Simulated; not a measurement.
# TlS: one candidate of a structure search

Aim: relax a trial structure of TlS and see where it ends.

Program: an electronic-structure code. Level of theory: DFT PBE, scalar-relativistic, plane waves, PAW. These are calculated values, not measurements.

### 1 The system as given

The structure is tetragonal, space group P4mm (No. 99). Conventional cell: a = 2.803 Å, b = 2.803 Å, c = 4.438 Å, α = 90.00°, β = 90.00°, γ = 90.00°. Tl (site symmetry 4mm) has 4 S at 2.60 Å and 4 Tl at 2.80 Å as nearest neighbours. S (site symmetry 4mm) is surrounded by 4 Tl at 2.60 Å.

Structure file:

```cif
data_structure
_symmetry_space_group_name_H-M 'P4mm'
_symmetry_Int_Tables_number 99
_cell_length_a 2.8034
_cell_length_b 2.8034
_cell_length_c 4.4382
_cell_angle_alpha 90.000
_cell_angle_beta 90.000
_cell_angle_gamma 90.000
_cell_volume 34.88
loop_
_atom_site_label
_atom_site_type_symbol
_atom_site_symmetry_multiplicity
_atom_site_Wyckoff_symbol
_atom_site_fract_x
_atom_site_fract_y
_atom_site_fract_z
_atom_site_occupancy
Tl1 Tl 1 a 0.00000 0.00000 0.13817 1
S1 S 1 b 0.50000 0.50000 0.51655 1
```

A structure generator made this guess: random cell by space group and Wyckoff sites (P4mm, No. 99). Its size is a rough estimate.

### 2 Probe: one point on a coarse mesh

File input.yaml:

```yaml
crystal:
  lattice:
    - [2.80336027, 0.0, 0.0]
    - [0.0, 2.80336027, 0.0]
    - [0.0, 0.0, 4.43817555]
  atoms:
    - { symbol: Tl, position: [0.0, 0.0, 0.13817142] }
    - { symbol: S, position: [0.5, 0.5, 0.51655091] }
basis:
  ecutwfc: 420
kpoints:
  mp_grid: { grid: [6, 6, 4] }
hamiltonian:
  xc: pbe
scf:
  occupations: { method: gaussian, width: 0.1 }
  lower_state_search: "off"
output:
  forces: true
  stress: true
  eigenvalues: true
```

Run with:

```sh
$ dft run input.yaml --threads 1 --pin off --max-ram 2560MiB --backend cpu --events-out ev --progress --plain --runs-dir out
```

Standard output, shortened:

```text
[...]
SCF converged after 6 iterations
Free energy (F): -12343.702819 eV
[...]
E sigma→0 (E₀):  -12343.700267 eV
Entropy (-TS):   -0.005105 eV (-2.552 meV/atom)
Fermi energy:    13.100451 eV
[...]
--- Forces (eV/Å), atoms counted from 1 ---
  atom   1  Tl     0.00000000     0.00000000    -3.46738222
  atom   2  S      0.00000000     0.00000000     3.46725134
[...]
--- Stress (GPa, compression-positive) ---
       53.823774       0.000000      -0.000000
        0.000000      53.823774       0.000000
       -0.000000       0.000000      37.494239
  P = ⅓ Tr σ = 48.3806 GPa (483.806 kbar)
--- Band table (eV; the first three rows and the last of 30) ---
  k-point 0: bands = ["-2.9147", "0.1852", "0.7322", "2.2218", "2.2218", "2.5763", "6.7120", "8.4643", "13.6968", "13.6968", "20.0955", "20.4915", "24.3125", "25.0018"]
[...]
```

It took 1.5 s on 1 thread of Arm Neoverse V1, shared host; peak memory 0.28 GiB.

Read-out: pressure 48.4 GPa, largest force 3.47 eV/Å, gap on this mesh none (metal). A guess like this is first relaxed loosely on the coarse mesh.

### 3 Rough relaxation on the coarse mesh

Changes to input.yaml since step 2:

```diff
@@ -21 +21,6 @@
   eigenvalues: true
+relax:
+  adjacent_minimum: "off"
+  f_tol: 0.04
+  max_steps: 70
+  cell: { stress_tol: 0.4 }
```

Run with:

```sh
$ dft run input.yaml --threads 1 --pin off --max-ram 2560MiB --backend cpu --events-out ev --progress --plain --runs-dir out
```

Standard output:

```text
Warning: RAYON_NUM_THREADS=1 ignored (pool sized by the plan → 1); use --threads N
Engine: dft, aarch64-unknown-linux-gnu
Pseudopotentials: kind: paw
Pseudopotential: Tl, paw, valence charge 13, recommended cutoff 420 eV (normal), Tl.paw
Pseudopotential: S, paw, valence charge 6, recommended cutoff 420 eV (normal), S.paw
Functional definition: PBE
  parameter kappa = 0.804
  parameter beta = 0.06672455060314922
  exchange = pbe_x(kappa = kappa, mu = beta*pi^2/3)
  correlation = pbe_c(beta = beta)
Crystal: 2 atoms, lattice volume = 34.879 Å³
Basis set: ecut = 420 eV, 691 PW (Γ), exchange–correlation on 40×40×60 points (8 copies of the dense FFT grid, shifted against one another)
Bands: 14, of which v1, the nominal top of the filled ones, is band 10 counted from 1 (9 counted from 0)
Symmetry: 8 space group operations
Space group: P4mm (ITA 99), of the structure as read, at distance tolerance 3.3e-5 Å
k-points: 30 of 144 (time reversal used)
Non-local potential: Tl, projectors of the file, l = 0: 2, l = 1: 2, l = 2: 2, l = 3: 1
Non-local potential: S, projectors of the file, l = 0: 2, l = 1: 2, l = 2: 2
PAW form: soft (Blöchl's): semilocal exchange-correlation on the pseudo side does not see the compensation charge
PAW one-centre angular grid: Tl, 590 points (default); XC on 64 Gauss nodes
PAW one-centre angular grid: S, 110 points (default); XC on 64 Gauss nodes
Initial density: superposition of atomic densities (neutral atoms: chi_scale 0, normalization atom), corrected by the library's trained network
Initial wavefunctions: pseudopotential atomic-orbital guess
Functional: x = pbe(κ = 0.804, μ = 0.2195149727645171), c = pbe(β = 0.06672455060314922)
SCF iter   1: F=—  HF=-12343.703771 eV  |F-HF|=—  |Δ(HF+E_count)|=         —  Δρ=3.55e-3  dr2=4.71e-3  ethr=1.77e-3  ⟨swp⟩=5.6  Hψ=2491  notcnv=0
preconditioner: auto → none  [insulator: Δε(μ)=0.305 eV  Ē_g=15.311 eV  σ=0.100 eV  W_gap=0.87  n_scr=6 (ndim 8)  ℏωp=27.4 eV  f_vac=0.000  D(μ)=1.01/eV (n_scr^D=6)  ε∞_Penn≈4.2]
SCF iter   2: F=—  HF=-12343.702814 eV  |F-HF|=—  |Δ(HF+E_count)|=   9.57e-4  Δρ=1.63e-3  dr2=1.09e-3  ethr=2.48e-5  ⟨swp⟩=2.7  Hψ=937  notcnv=0
SCF iter   3: F=—  HF=-12343.702702 eV  |F-HF|=—  |Δ(HF+E_count)|=   1.13e-4  Δρ=7.90e-4  dr2=1.78e-4  ethr=5.75e-6  ⟨swp⟩=2.0  Hψ=616  notcnv=0
SCF iter   4: F=—  HF=-12343.702733 eV  |F-HF|=—  |Δ(HF+E_count)|=   3.14e-5  Δρ=3.60e-4  dr2=3.08e-5  ethr=9.39e-7  ⟨swp⟩=2.0  Hψ=584  notcnv=0
SCF iter   5: F=—  HF=-12343.702817 eV  |F-HF|=—  |Δ(HF+E_count)|=   8.42e-5  Δρ=9.89e-5  dr2=2.05e-6  ethr=1.62e-7  ⟨swp⟩=2.4  Hψ=687  notcnv=0
SCF iter   6: F=-12343.702819 eV  HF=-12343.702819 eV  |F-HF|=4.40e-9  |Δ(HF+E_count)|=   1.53e-6  Δρ=1.32e-5  dr2=5.30e-8  ethr=5.26e-10  ⟨swp⟩=4.9  Hψ=2014  notcnv=0
SCF 1 converged in 6 iterations: F = -12343.702819 eV  dr2 = 5.30e-8
relax step   1: F+E_penalty+E_count = -12343.70281895 eV  Δ(F+E_penalty+E_count) = +0.000e0 eV  max|allowed force component| = 3.467e0 eV/Å  Δτ_max = 0.0000 Å  P = +48.381 GPa  Ω = 34.879 Å³  (6 SCF iters, dr2 threshold 1.00e-7 eV, accepted)
Crystal: 2 atoms, lattice volume = 39.365 Å³
Basis set: ecut = 420 eV, 763 PW (Γ), exchange–correlation on 40×40×60 points (8 copies of the dense FFT grid, shifted against one another)
Initial density: handed on by an earlier stage of this run
Initial wavefunctions: those handed on with the density
iter 1 solved again at ethr=1.51e-4 eV; its pass at ethr=3.10e-3 eV (dr2=2.86e-2 eV) is discarded
SCF iter   1: F=—  HF=-12345.057863 eV  |F-HF|=—  |Δ(HF+E_count)|=         —  Δρ=8.35e-3  dr2=2.85e-2  ethr=1.51e-4  ⟨swp⟩=1.0  Hψ=2965  notcnv=0
preconditioner: auto → none  [metal: Δε(μ)=0.095 eV  Ē_g=14.527 eV  σ=0.100 eV  W_gap=0.42  n_scr=6 (ndim 8)  ℏωp=25.8 eV  f_vac=0.000  D(μ)=2.62/eV (n_scr^D=28)]
SCF iter   2: F=—  HF=-12345.051641 eV  |F-HF|=—  |Δ(HF+E_count)|=   6.22e-3  Δρ=3.39e-3  dr2=4.54e-3  ethr=1.50e-4  ⟨swp⟩=2.5  Hψ=624  notcnv=0
SCF iter   3: F=—  HF=-12345.051444 eV  |F-HF|=—  |Δ(HF+E_count)|=   1.98e-4  Δρ=1.78e-3  dr2=1.03e-3  ethr=2.39e-5  ⟨swp⟩=2.2  Hψ=635  notcnv=0
SCF iter   4: F=—  HF=-12345.051397 eV  |F-HF|=—  |Δ(HF+E_count)|=   4.66e-5  Δρ=4.07e-4  dr2=5.97e-5  ethr=5.42e-6  ⟨swp⟩=2.1  Hψ=636  notcnv=0
SCF iter   5: F=—  HF=-12345.051463 eV  |F-HF|=—  |Δ(HF+E_count)|=   6.55e-5  Δρ=8.08e-5  dr2=1.49e-6  ethr=3.14e-7  ⟨swp⟩=2.9  Hψ=692  notcnv=0
SCF iter   6: F=-12345.051464 eV  HF=-12345.051464 eV  |F-HF|=5.24e-8  |Δ(HF+E_count)|=   7.95e-7  Δρ=1.46e-5  dr2=9.41e-8  ethr=1.05e-9  ⟨swp⟩=6.0  Hψ=2067  notcnv=0
SCF 2 converged in 6 iterations: F = -12345.051464 eV  dr2 = 9.41e-8
relax step   2: F+E_penalty+E_count = -12345.05146356 eV  Δ(F+E_penalty+E_count) = -1.349e0 eV  max|allowed force component| = 1.336e0 eV/Å  Δτ_max = 0.0857 Å  P = +21.614 GPa  Ω = 39.365 Å³  energy of the carried Pulay correction = -1.828e-3 eV  (6 SCF iters, dr2 threshold 2.00e-7 eV, accepted)
Crystal: 2 atoms, lattice volume = 45.121 Å³
Basis set: ecut = 420 eV, 879 PW (Γ), exchange–correlation on 40×40×60 points (8 copies of the dense FFT grid, shifted against one another)
iter 1 solved again at ethr=9.38e-5 eV; its pass at ethr=3.10e-3 eV (dr2=1.78e-2 eV) is discarded
SCF iter   1: F=—  HF=-12345.577118 eV  |F-HF|=—  |Δ(HF+E_count)|=         —  Δρ=3.70e-3  dr2=1.79e-2  ethr=9.38e-5  ⟨swp⟩=1.0  Hψ=2826  notcnv=0
preconditioner: auto → none  [metal: Δε(μ)=0.087 eV  Ē_g=13.860 eV  σ=0.100 eV  W_gap=0.40  n_scr=6 (ndim 8)  ℏωp=24.1 eV  f_vac=0.000  D(μ)=2.37/eV (n_scr^D=20)]
SCF iter   2: F=—  HF=-12345.572792 eV  |F-HF|=—  |Δ(HF+E_count)|=   4.33e-3  Δρ=2.19e-3  dr2=3.21e-3  ethr=9.38e-5  ⟨swp⟩=2.1  Hψ=569  notcnv=0
SCF iter   3: F=—  HF=-12345.572074 eV  |F-HF|=—  |Δ(HF+E_count)|=   7.18e-4  Δρ=8.10e-4  dr2=3.45e-4  ethr=1.69e-5  ⟨swp⟩=2.4  Hψ=615  notcnv=0
SCF iter   4: F=—  HF=-12345.572076 eV  |F-HF|=—  |Δ(HF+E_count)|=   2.00e-6  Δρ=2.96e-4  dr2=3.51e-5  ethr=1.82e-6  ⟨swp⟩=1.6  Hψ=502  notcnv=0
SCF iter   5: F=—  HF=-12345.572077 eV  |F-HF|=—  |Δ(HF+E_count)|=   1.17e-6  Δρ=6.30e-5  dr2=1.24e-6  ethr=1.85e-7  ⟨swp⟩=2.5  Hψ=618  notcnv=0
SCF iter   6: F=-12345.572078 eV  HF=-12345.572078 eV  |F-HF|=4.26e-8  |Δ(HF+E_count)|=   1.09e-6  Δρ=1.01e-5  dr2=8.59e-8  ethr=1.05e-9  ⟨swp⟩=5.6  Hψ=2017  notcnv=0
SCF 3 converged in 6 iterations: F = -12345.572078 eV  dr2 = 8.59e-8
relax step   3: F+E_penalty+E_count = -12345.57207779 eV  Δ(F+E_penalty+E_count) = -5.206e-1 eV  max|allowed force component| = 5.279e-1 eV/Å  Δτ_max = 0.0120 Å  P = +7.768 GPa  Ω = 45.121 Å³  energy of the carried Pulay correction = -3.876e-3 eV  (6 SCF iters, dr2 threshold 2.00e-7 eV, accepted)
[... from here on, the SCF cycles and remarks between the steps are left out ...]
relax step   4: F+E_penalty+E_count = -12345.73428432 eV  Δ(F+E_penalty+E_count) = -1.622e-1 eV  max|allowed force component| = 1.936e-1 eV/Å  Δτ_max = 0.0162 Å  P = +2.250 GPa  Ω = 48.790 Å³  energy of the carried Pulay correction = -5.037e-3 eV  (6 SCF iters, dr2 threshold 2.00e-7 eV, accepted)
relax step   5: F+E_penalty+E_count = -12345.80526548 eV  Δ(F+E_penalty+E_count) = -7.098e-2 eV  max|allowed force component| = 1.007e-1 eV/Å  Δτ_max = 0.0135 Å  P = -0.662 GPa  Ω = 50.996 Å³  energy of the carried Pulay correction = -5.688e-3 eV  (6 SCF iters, dr2 threshold 2.00e-7 eV, accepted)
relax step   6: F+E_penalty+E_count = -12345.84321024 eV  Δ(F+E_penalty+E_count) = -3.794e-2 eV  max|allowed force component| = 9.310e-2 eV/Å  Δτ_max = 0.0369 Å  P = -0.457 GPa  Ω = 49.583 Å³  energy of the carried Pulay correction = -5.275e-3 eV  (6 SCF iters, dr2 threshold 2.00e-7 eV, accepted)
relax step   7: F+E_penalty+E_count = -12345.89484586 eV  Δ(F+E_penalty+E_count) = -5.164e-2 eV  max|allowed force component| = 4.672e-2 eV/Å  Δτ_max = 0.0412 Å  P = -0.542 GPa  Ω = 48.042 Å³  energy of the carried Pulay correction = -4.808e-3 eV  (6 SCF iters, dr2 threshold 2.00e-7 eV, accepted)
relax step   8: F+E_penalty+E_count = -12345.93171580 eV  Δ(F+E_penalty+E_count) = -3.687e-2 eV  max|allowed force component| = 2.707e-2 eV/Å  Δτ_max = 0.0338 Å  P = -0.120 GPa  Ω = 46.593 Å³  energy of the carried Pulay correction = -4.354e-3 eV  (6 SCF iters, dr2 threshold 2.00e-7 eV, accepted)
relax step   9: F+E_penalty+E_count = -12345.94046728 eV  Δ(F+E_penalty+E_count) = -8.751e-3 eV  max|allowed force component| = 4.474e-3 eV/Å  Δτ_max = 0.0212 Å  P = -0.102 GPa  Ω = 45.784 Å³  energy of the carried Pulay correction = -4.093e-3 eV  (6 SCF iters, dr2 threshold 2.00e-7 eV, accepted)
relax step  10: F+E_penalty+E_count = -12345.94689647 eV  Δ(F+E_penalty+E_count) = -6.429e-3 eV  max|allowed force component| = 2.892e-3 eV/Å  Δτ_max = 0.0281 Å  P = -0.148 GPa  Ω = 44.297 Å³  energy of the carried Pulay correction = -3.601e-3 eV  (6 SCF iters, dr2 threshold 2.00e-7 eV, accepted)
relax step  11: F+E_penalty+E_count = -12345.94571683 eV  Δ(F+E_penalty+E_count) = +1.180e-3 eV  max|allowed force component| = 8.578e-4 eV/Å  Δτ_max = 0.0090 Å  P = +0.037 GPa  Ω = 45.020 Å³  energy of the carried Pulay correction = -3.843e-3 eV  (6 SCF iters, dr2 threshold 2.00e-7 eV, rejected (line search))
relax step  12: F+E_penalty+E_count = -12345.94854554 eV  Δ(F+E_penalty+E_count) = -1.649e-3 eV  max|allowed force component| = 4.398e-3 eV/Å  Δτ_max = 0.0202 Å  P = +0.025 GPa  Ω = 44.498 Å³  energy of the carried Pulay correction = -3.668e-3 eV  (7 SCF iters, accepted)
relax step  13: F+E_penalty+E_count = -12345.94860383 eV  Δ(F+E_penalty+E_count) = -5.829e-5 eV  max|allowed force component| = 5.503e-3 eV/Å  Δτ_max = 0.0088 Å  P = -0.014 GPa  Ω = 44.536 Å³  energy of the carried Pulay correction = -3.681e-3 eV  (6 SCF iters, accepted)
relax step  14: F+E_penalty+E_count = -12345.94871668 eV  Δ(F+E_penalty+E_count) = -1.128e-4 eV  max|allowed force component| = 5.790e-3 eV/Å  Δτ_max = 0.0114 Å  P = +0.107 GPa  Ω = 44.481 Å³  energy of the carried Pulay correction = -3.663e-3 eV  (6 SCF iters, accepted)
relax step  15: F+E_penalty+E_count = -12345.94869105 eV  Δ(F+E_penalty+E_count) = +2.563e-5 eV  max|allowed force component| = 7.302e-3 eV/Å  Δτ_max = 0.0668 Å  P = +0.755 GPa  Ω = 44.302 Å³  energy of the carried Pulay correction = -3.602e-3 eV  (6 SCF iters, rejected (line search))
relax step  16: F+E_penalty+E_count = -12345.94900740 eV  Δ(F+E_penalty+E_count) = -2.907e-4 eV  max|allowed force component| = 6.146e-3 eV/Å  Δτ_max = 0.0262 Å  P = +0.213 GPa  Ω = 44.461 Å³  energy of the carried Pulay correction = -3.656e-3 eV  (6 SCF iters, accepted)
relax step  17: F+E_penalty+E_count = -12345.94925801 eV  Δ(F+E_penalty+E_count) = -2.506e-4 eV  max|allowed force component| = 2.699e-3 eV/Å  Δτ_max = 0.0267 Å  P = +0.339 GPa  Ω = 44.470 Å³  energy of the carried Pulay correction = -3.659e-3 eV  (6 SCF iters, accepted)
relax step  18: F+E_penalty+E_count = -12345.94916082 eV  Δ(F+E_penalty+E_count) = +9.719e-5 eV  max|allowed force component| = 1.757e-2 eV/Å  Δτ_max = 0.0491 Å  P = +0.532 GPa  Ω = 44.595 Å³  energy of the carried Pulay correction = -3.701e-3 eV  (6 SCF iters, dr2 threshold 2.00e-7 eV, rejected (line search))
relax step  19: F+E_penalty+E_count = -12345.94960787 eV  Δ(F+E_penalty+E_count) = -3.499e-4 eV  max|allowed force component| = 2.884e-3 eV/Å  Δτ_max = 0.0245 Å  P = +0.033 GPa  Ω = 44.748 Å³  energy of the carried Pulay correction = -3.752e-3 eV  (6 SCF iters, accepted)
relax step  20: F+E_penalty+E_count = -12346.04942145 eV  Δ(F+E_penalty+E_count) = -9.981e-2 eV  max|allowed force component| = 8.068e-3 eV/Å  Δτ_max = 0.0000 Å  P = +3.124 GPa  Ω = 44.748 Å³  stress off target by 4.62e0 GPa  SCF on the basis re-selected at this cell (its energy is not comparable with the rows above)  (7 SCF iters)
relax step  21: F+E_penalty+E_count = -12346.07955435 eV  Δ(F+E_penalty+E_count) = -3.013e-2 eV  max|allowed force component| = 1.943e-2 eV/Å  Δτ_max = 0.0483 Å  P = +2.392 GPa  Ω = 45.527 Å³  energy of the carried Pulay correction = -1.658e-4 eV  (6 SCF iters, dr2 threshold 2.00e-7 eV, accepted)
relax step  22: F+E_penalty+E_count = -12346.11087171 eV  Δ(F+E_penalty+E_count) = -3.132e-2 eV  max|allowed force component| = 2.185e-2 eV/Å  Δτ_max = 0.1109 Å  P = +1.092 GPa  Ω = 48.015 Å³  energy of the carried Pulay correction = -7.022e-4 eV  (6 SCF iters, dr2 threshold 2.00e-7 eV, accepted)
relax step  23: F+E_penalty+E_count = -12346.12255115 eV  Δ(F+E_penalty+E_count) = -1.168e-2 eV  max|allowed force component| = 3.017e-2 eV/Å  Δτ_max = 0.0855 Å  P = -0.038 GPa  Ω = 50.716 Å³  energy of the carried Pulay correction = -1.291e-3 eV  (6 SCF iters, dr2 threshold 2.00e-7 eV, accepted)
Basis set: ecut = 420 eV, 1021 PW (Γ), exchange–correlation on 50×50×50 points (8 copies of the dense FFT grid, shifted against one another)
iter 1 solved again at ethr=8.17e-7 eV; its pass at ethr=3.10e-3 eV (dr2=1.55e-4 eV) is discarded
SCF iter   1: F=—  HF=-12346.123845 eV  |F-HF|=—  |Δ(HF+E_count)|=         —  Δρ=1.67e-4  dr2=2.47e-6  ethr=8.17e-7  ⟨swp⟩=3.0  Hψ=3440  notcnv=0
preconditioner: auto → none  [insulator: Δε(μ)=0.124 eV  Ē_g=13.334 eV  σ=0.100 eV  W_gap=0.56  n_scr=6 (ndim 8)  ℏωp=22.7 eV  f_vac=0.000  D(μ)=0.21/eV (n_scr^D=0)  ε∞_Penn≈3.9]
SCF iter   2: F=—  HF=-12346.123770 eV  |F-HF|=—  |Δ(HF+E_count)|=   7.43e-5  Δρ=7.86e-5  dr2=4.21e-7  ethr=1.30e-8  ⟨swp⟩=2.0  Hψ=611  notcnv=0
SCF iter   3: F=—  HF=-12346.123780 eV  |F-HF|=—  |Δ(HF+E_count)|=   9.49e-6  Δρ=2.23e-5  dr2=5.78e-8  ethr=2.22e-9  ⟨swp⟩=3.0  Hψ=752  notcnv=0
SCF iter   4: F=—  HF=-12346.123780 eV  |F-HF|=—  |Δ(HF+E_count)|=   3.16e-7  Δρ=5.85e-6  dr2=1.67e-8  ethr=3.04e-10  ⟨swp⟩=2.0  Hψ=708  notcnv=0
SCF iter   5: F=-12346.123780 eV  HF=-12346.123780 eV  |F-HF|=5.26e-10  |Δ(HF+E_count)|=   6.90e-9  Δρ=1.30e-6  dr2=2.67e-10  ethr=6.74e-12  ⟨swp⟩=3.0  Hψ=1630  notcnv=0
SCF 24 converged in 5 iterations: F = -12346.123780 eV  dr2 = 2.67e-10
relax step  24: F+E_penalty+E_count = -12346.12378006 eV  Δ(F+E_penalty+E_count) = -1.229e-3 eV  max|allowed force component| = 3.081e-2 eV/Å  Δτ_max = 0.0000 Å  P = -0.047 GPa  Ω = 50.716 Å³  stress off target by 2.16e-1 GPa  SCF on the basis re-selected at this cell (its energy is not comparable with the rows above)  (5 SCF iters)
basis re-selected at this cell: Δ(F+E_penalty+E_count) = -1.229e-3 eV, ΔP = -0.009 GPa vs the last step (what re-selecting the basis moved, of the pressure what is left beyond the Pulay correction that the steps carried, after the strain that the cell walked since its last selection, with what the two solves' SCF thresholds leave and, on support functions, any second-order correction that the steps lacked; it is no measure of the basis error at this ecutwfc). The dense FFT grid was sized anew with the basis: this SCF ran on 25×25×25 points, the steps before it on 24×24×25, so part of this shift can come from that change (see relax.cell in the input reference). This SCF's stress stands 2.16e-1 GPa from its target on what of the cell is left free (relax.cell.stress_tol is 4.00e-1 GPa) and its largest allowed force component is 3.08e-2 eV/Å (relax.f_tol is 4.00e-2 eV/Å): within both
SCF converged after 5 iterations
Free energy (F): -12346.123780 eV
Harris-Foulkes:  -12346.123780 eV  (|F-HF|=5.26e-10)
Internal energy: -12346.122740 eV  (E = F + TS)
E sigma→0 (E₀):  -12346.123260 eV
Entropy (-TS):   -0.001040 eV (-0.520 meV/atom)
Fermi energy:    7.145954 eV
--- Per-component energies (eV) ---
  E_band       = -10.416788
  E_kinetic    = 439.283706
  E_local      = -1077.042494  (includes V_loc(G=0)·N_el)
  E_nonlocal   = 346.653369
  E_hartree    = 394.023364
  E_xc         = -325.950334
  E_vxc        = -227.114047  (∫ρ·V_xc dr)
  E_paw        = -10766.117008  (= ΣΔE_a)
  E_vpaw       = -280.244081  (= ΣTr[D̂ρ^β])
  E_aug_tail   = 0.000035  (compensation charges beyond the density's cutoff)
  E_ewald      = -1356.973377
  E_smearing   = -0.001040  (= −TS)
  E_closure    = 0.000000  (closes the sum)
  Σ components = -12346.123780   (vs F -12346.123780, Δ=0.00e0)
--- Forces (eV/Å), atoms counted from 1 ---
  atom   1  Tl     0.00000000     0.00000000    -0.03081242
  atom   2  S      0.00000000     0.00000000     0.03080723
  max |Σ_I F_I| component: 5.19e-6 eV/Å
--- Stress (GPa, compression-positive) ---
       -0.178072      -0.000000      -0.000000
       -0.000000      -0.178072      -0.000000
        0.000000       0.000000       0.216046
  P = ⅓ Tr σ = -0.0467 GPa (-0.467 kbar)
--- Band table (eV; the first three rows and the last of 30) ---
  k-point 0: bands = ["-5.4498", "-3.5704", "-3.5497", "-3.2706", "-3.2706", "-3.2335", "3.0078", "5.8673", "5.8673", "6.5862", "12.0281", "13.8250", "15.9419", "15.9419"]
  k-point 1: bands = ["-5.2077", "-3.5390", "-3.4051", "-3.3227", "-3.3227", "-3.2284", "2.1697", "6.1613", "6.1613", "6.7533", "11.4474", "14.1236", "14.8140", "14.8140"]
  k-point 2: bands = ["-4.9378", "-3.5283", "-3.3738", "-3.3738", "-3.2233", "-3.2094", "1.3197", "6.4921", "6.4921", "7.5472", "9.5915", "13.8374", "13.8374", "14.5432"]
  k-point 29: bands = ["-4.5356", "-3.5339", "-3.5339", "-3.1523", "-3.0907", "-2.6234", "4.4432", "4.6263", "4.6263", "5.5274", "8.8630", "9.7625", "9.7625", "20.5457"]
--- Relaxed structure (22 steps of the walk, 19 accepted, 2 SCFs on fresh bases) ---
  F+E_penalty+E_count = -12346.12378006 eV   max|allowed force component| = 3.081e-2 eV/Å   (the final SCF, on the basis selected at the relaxed cell)
  cell:  # Å, volume = 50.7159 Å³
    - [3.6916895510980603, 0.0, 2.3134493759724592e-32]
    - [1.3219710719842626e-33, 3.6916895510980603, 0.0]
    - [3.662566872506803e-32, 0.0, 3.7212924678834063]
  atoms:
    - { symbol: Tl, position: [2.5762786783919627e-34, 0.0, -0.008479639797919788] }
    - { symbol: S, position: [0.5, 0.5, 0.6632019697979201] }
```

Wall time 42 s (1 thread of Arm Neoverse V1, shared host); peak memory 0.31 GiB.

The steps of the relaxation:

```csv
step,energy from step 1 (eV/cell),largest force component (eV/Å),pressure (GPa),volume (Å³)
1,0.0000,3.4673,48.38,34.88
2,-1.3486,1.3363,21.61,39.36
3,-1.8693,0.5279,7.77,45.12
4,-2.0315,0.1936,2.25,48.79
5,-2.1024,0.1007,-0.66,51.00
6,-2.1404,0.0931,-0.46,49.58
7,-2.1920,0.0467,-0.54,48.04
8,-2.2289,0.0271,-0.12,46.59
9,-2.2376,0.0045,-0.10,45.78
10,-2.2441,0.0029,-0.15,44.30
11,-2.2429,0.0009,0.04,45.02
12,-2.2457,0.0044,0.02,44.50
13,-2.2458,0.0055,-0.01,44.54
14,-2.2459,0.0058,0.11,44.48
15,-2.2459,0.0073,0.75,44.30
16,-2.2462,0.0061,0.21,44.46
17,-2.2464,0.0027,0.34,44.47
18,-2.2463,0.0176,0.53,44.60
19,-2.2468,0.0029,0.03,44.75
20,-2.3466,0.0081,3.12,44.75
21,-2.3767,0.0194,2.39,45.53
22,-2.4081,0.0219,1.09,48.01
23,-2.4197,0.0302,-0.04,50.72
24,-2.4210,0.0308,-0.05,50.72
```

Step 1 is the start. Steps 20, 24 each repeat the geometry before them on a plane-wave basis chosen anew, so the energy can jump there without any move. Steps 11, 15, 18 were tried and not accepted.

|  | before | after | change |
| --- | --- | --- | --- |
| a (Å) | 2.803 | 3.692 | +31.7 % |
| b (Å) | 2.803 | 3.692 | +31.7 % |
| c (Å) | 4.438 | 3.721 | -16.2 % |
| volume (Å³/atom) | 17.44 | 25.36 | +45.4 % |
| shortest distance (Å) | 2.598 | 2.882 | +10.9 % |
| space group (0.01 Å) | P4mm | P4mm | same |


Forces and stress were held to the start's 8 operations: a distortion of lower symmetry was not tested.

(Part 1 of 2 ends here.)
